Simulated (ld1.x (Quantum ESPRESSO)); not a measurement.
# Copper: generating and testing a PAW potential

Aim: build the potential from the settings below, then test how well it stands in for the atom: other configurations, scattering, ghost states and the plane-wave cutoff that it needs.

Method: ld1.x (Quantum ESPRESSO) 7.5, PBE, scalar-relativistic.

## 1. The design

The settings as typed:

```json
{
  "element": "copper (Cu, Z = 29)",
  "type": "PAW",
  "frozen core": "[Ne] 3s2",
  "valence charge": "17",
  "reference configuration": "3p6 3d10 4s1 4p0",
  "partial waves": "4s (bound): rcut 1.65, rcutus 2.25 bohr; 4s channel at 4.75 Ry: rcut 1.65, rcutus 2.25 bohr; 3p (bound): rcut 1.05, rcutus 1.10 bohr; 4p (bound, empty): rcut 1.05, rcutus 1.10 bohr; 3d (bound): rcut 1.25, rcutus 1.40 bohr; 3d channel at 0.15 Ry: rcut 1.25, rcutus 1.40 bohr",
  "local potential": "all-electron potential smoothed inside 1.20 bohr (lloc = -1)",
  "core correction": "not asked for",
  "augmentation charge": "BESSEL, radius 1.00 bohr"
}
```

The outer shells as boxes (Hund's rule for the drawing; the calculation is spin-unpolarised):

```
[Ne] core
3s [↑↓]
3p [↑↓][↑↓][↑↓]
3d [↑↓][↑↓][↑↓][↑↓][↑↓]
4s [↑ ]
4p [  ][  ][  ]
```

## 2. Generation

Contents of Cu.in:

```
 &input
   title='Cu', zed=29., rel=1, dft='PBE', iswitch=3,
   config='[Ar] 3d10 4s1 4p0',
   nld=3, rlderiv=2.45, eminld=-7.0, emaxld=5.0, deld=0.02
 /
 &inputp
   pseudotype=3, lpaw=.true., tm=.true., lloc=-1, rcloc=1.20,
   nlcc=.false.,
   which_augfun='BESSEL', rmatch_augfun=1.00,
   file_pseudopw='Cu.UPF', file_wfcaegen='ae.wfc', file_wfcncgen='nc.wfc', file_beta='beta', file_chi='chi', file_wfcusgen='us.wfc'
 /
6
4S  1  0   1.00   0.00  1.65  2.25  0.0
4S  1  0   0.00   4.75  1.65  2.25  0.0
3P  2  1   6.00   0.00  1.05  1.10  0.0
4P  3  1   0.00   0.00  1.05  1.10  0.0
3D  3  2  10.00   0.00  1.25  1.40  0.0
3D  3  2   0.00   0.15  1.25  1.40  0.0
 &test
   configts(1)='3p6 3d10 4s1 4p0'
 /
```

Run with:

```bash
ld1.x < Cu.in > Cu.out
```

What the program wrote to Cu.out (without the banner and most projector matrices):

```text
     Program LD1 v.7.5
     --------------------------- All-electron run ----------------------------

     Cu
     scalar relativistic calculation

     atomic number is 29.00
     dft =PBE   lsd =0 sic =0 latt =0  beta=0.20 tr2=1.0E-14
     Exchange-correlation= PBE
                           (   1   4   3   4   0   0   0)
     mesh =1199 r(mesh) = 100.25372 a.u. xmin = -7.00 dx = 0.01250
     1 Ry =  13.60569312 eV, c = 137.03599908

     n l     nl                  e(Ry)          e(Ha)          e(eV)
     1 0     1S 1( 2.00)      -650.5489      -325.2745     -8851.1694
     2 0     2S 1( 2.00)       -78.0904       -39.0452     -1062.4738
     2 1     2P 1( 6.00)       -67.3965       -33.6983      -916.9763
     3 0     3S 1( 2.00)        -8.4305        -4.2153      -114.7030
     3 1     3P 1( 6.00)        -5.3024        -2.6512       -72.1430
     3 2     3D 1(10.00)        -0.3703        -0.1851        -5.0378
     4 0     4S 1( 1.00)        -0.3388        -0.1694        -4.6093
     4 1     4P 1( 0.00)        -0.0512        -0.0256        -0.6967

     final scf error:  5.3E-15 reached in  32 iterations

     Etot =   -3309.701531 Ry,   -1654.850765 Ha,  -45030.783357 eV

     Ekin =    3358.932341 Ry,    1679.466170 Ha,   45700.602648 eV
     Encl =   -7969.314771 Ry,   -3984.657386 Ha, -108428.051175 eV
     Eh   =    1435.751702 Ry,     717.875851 Ha,   19534.397054 eV
     Exc  =    -135.070802 Ry,     -67.535401 Ha,   -1837.731883 eV

     normalization and overlap integrals

     s(1S/1S) =  1.000000  <r> =   0.0521  <r2> =    0.0037  r(max) =   0.0341
     s(2S/2S) =  1.000000  <r> =   0.2352  <r2> =    0.0653  r(max) =   0.1960
     s(2P/2P) =  1.000000  <r> =   0.2064  <r2> =    0.0523  r(max) =   0.1585
     s(3S/3S) =  1.000000  <r> =   0.7119  <r2> =    0.5863  r(max) =   0.6112
     s(3P/3P) =  1.000000  <r> =   0.7494  <r2> =    0.6650  r(max) =   0.6189
     s(3D/3D) =  1.000000  <r> =   1.0474  <r2> =    1.5756  r(max) =   0.6036
     s(4S/4S) =  1.000000  <r> =   2.9362  <r2> =   10.2155  r(max) =   2.2710
     s(4P/4P) =  1.000000  <r> =   5.1791  <r2> =   33.4210  r(max) =   3.6517

     ------------------------ End of All-electron run ------------------------

     --------------------- Generating PAW atomic setup --------------------

      Generating local potential from pseudized AE potential:
      Matching radius rcloc =   1.2000

      Local pseudo, rcloc= 1.200 Estimated cut-off energy=    17.39 Ry

      Computing core charge for PAW:

       r > 0.33 : true rho core
       r < 0.33 : rho core = a sin(br)/r    a=  73.23  b=   7.89

      Integrated core pseudo-charge :   6.08
      Wfc-us  4S rcutus= 2.243  Estimated cut-off energy=     8.80 Ry
      Wfc-us  4S rcutus= 2.243  Estimated cut-off energy=    20.84 Ry
      Wfc-us  3P rcutus= 1.114  Estimated cut-off energy=    66.76 Ry
      Wfc-us  4P rcutus= 1.114  Estimated cut-off energy=   118.14 Ry
      Wfc-us  3D rcutus= 1.395  Estimated cut-off energy=    59.55 Ry
      Wfc-us  3D rcutus= 1.395  Estimated cut-off energy=    64.86 Ry

     Required augmentation: BESSEL   radius:    1.000000
     Suggested rho cutoff for augmentation:  97.77 Ry

     Estimated PAW energy = -397.957725 Ryd

     The PAW screened D coefficients
     0.96490     0.92980     0.00000     0.00000     0.00000     0.00000
     0.92980     1.30845     0.00000     0.00000     0.00000     0.00000
     0.00000     0.00000    -3.60869    -0.32339     0.00000     0.00000
     0.00000     0.00000    -0.32339    -0.07094     0.00000     0.00000
     0.00000     0.00000     0.00000     0.00000    -1.58118    -0.86774
     0.00000     0.00000     0.00000     0.00000    -0.86774    -0.47023

     The PAW descreened D coefficients (US)
    -1.46787    -0.75615     0.00000     0.00000     0.00000     0.00000
    -0.75615     0.81328     0.00000     0.00000     0.00000     0.00000
     0.00000     0.00000    -0.94174    -0.40784     0.00000     0.00000
     0.00000     0.00000    -0.40784    -0.13311     0.00000     0.00000
     0.00000     0.00000     0.00000     0.00000     5.92357     3.65131
     0.00000     0.00000     0.00000     0.00000     3.65131     2.25092

     ------------------- End of pseudopotential generation -------------------

     [... the all-electron block is printed once more ...]


     Computing logarithmic derivative in   2.46323
     Computing logarithmic derivative in   2.46323
     Computing the partial wave expansion
     R is outside the sphere for l=    0 j= 0.00
     R is outside the sphere for l=    0 j= 0.00
     R is outside the sphere for l=    1 j= 0.00
     R is outside the sphere for l=    1 j= 0.00
     R is outside the sphere for l=    2 j= 0.00
     R is outside the sphere for l=    2 j= 0.00

     ---------------------- Testing the pseudopotential ----------------------

     Cu
     scalar relativistic calculation

     atomic number is 29.00   valence charge is 17.00
     dft = SLA  PW   PBX  PBC   lsd =0 sic =0 latt =0  beta=0.20 tr2=1.0E-14
     mesh =1199 r(mesh) = 100.25372 xmin = -7.00 dx = 0.01250

     n l     nl             e AE (Ry)        e PS (Ry)    De AE-PS (Ry)
     2 1     3P   1( 6.00)       -5.30241       -5.30248        0.00006
     3 2     3D   1(10.00)       -0.37027       -0.37032        0.00006
     1 0     4S   1( 1.00)       -0.33878       -0.33881        0.00003
     3 1     4P   1( 0.00)       -0.05121       -0.05124        0.00004

     eps = 6.9E-15  iter =  6

     Etot =   -3309.701531 Ry,   -1654.850765 Ha,  -45030.783357 eV
     Etotps =  -397.957723 Ry,    -198.978862 Ha,   -5414.490661 eV

     Ekin =     369.168501 Ry,     184.584250 Ha,    5022.793334 eV
     Encl =    -906.313113 Ry,    -453.156557 Ha,  -12331.018095 eV
     Ehrt =     274.257620 Ry,     137.128810 Ha,    3731.465018 eV
     Ecxc =    -135.070731 Ry,     -67.535366 Ha,   -1837.730918 eV

     ---------------------- End of pseudopotential test ----------------------
```

Wall time 2.1 s (1 thread of Neoverse-V1, shared host). (Generation and the later configuration tests together.)

All-electron and pseudo partial waves u(r) = r·R(r), from the program's wave files:

```
r (bohr)   3d AE   3d PS    3p AE   3p PS
   0.113  0.1340  0.0050  -0.6490  0.0825
   0.225  0.4596  0.0375  -0.2380  0.3019
   0.338  0.7426  0.1151   0.5085  0.5950
   0.450  0.9063  0.2365   1.0125  0.8734
   0.563  0.9683  0.3868   1.2234  1.0691
   0.675  0.9620  0.5354   1.2282  1.1415
   0.788  0.9180  0.6556   1.1233  1.0965
   0.900  0.8572  0.7254   0.9754  0.9731
   1.013  0.7901  0.7410   0.8186  0.8191
   1.125  0.7240  0.7128   0.6736  0.6736
   1.238  0.6607  0.6601   0.5454  0.5454
   1.350  0.6027  0.6027   0.4379  0.4379
   1.463  0.5492  0.5492   0.3484  0.3484
   1.575  0.5011  0.5011   0.2762  0.2762
   1.688  0.4573  0.4573   0.2176  0.2176
   1.800  0.4181  0.4181   0.1713  0.1713
   1.913  0.3825  0.3825   0.1342  0.1342
   2.025  0.3506  0.3506   0.1052  0.1052
   2.138  0.3215  0.3215   0.0821  0.0821
   2.250  0.2954  0.2954   0.0642  0.0642
   2.363  0.2715  0.2715   0.0500  0.0500
   2.475  0.2499  0.2499   0.0389  0.0389
   2.588  0.2301  0.2301   0.0303  0.0303
   2.700  0.2122  0.2122   0.0236  0.0236
   2.813  0.1957  0.1957   0.0183  0.0183
   2.925  0.1807  0.1807   0.0142  0.0142
```

[end of part 1 of 2]
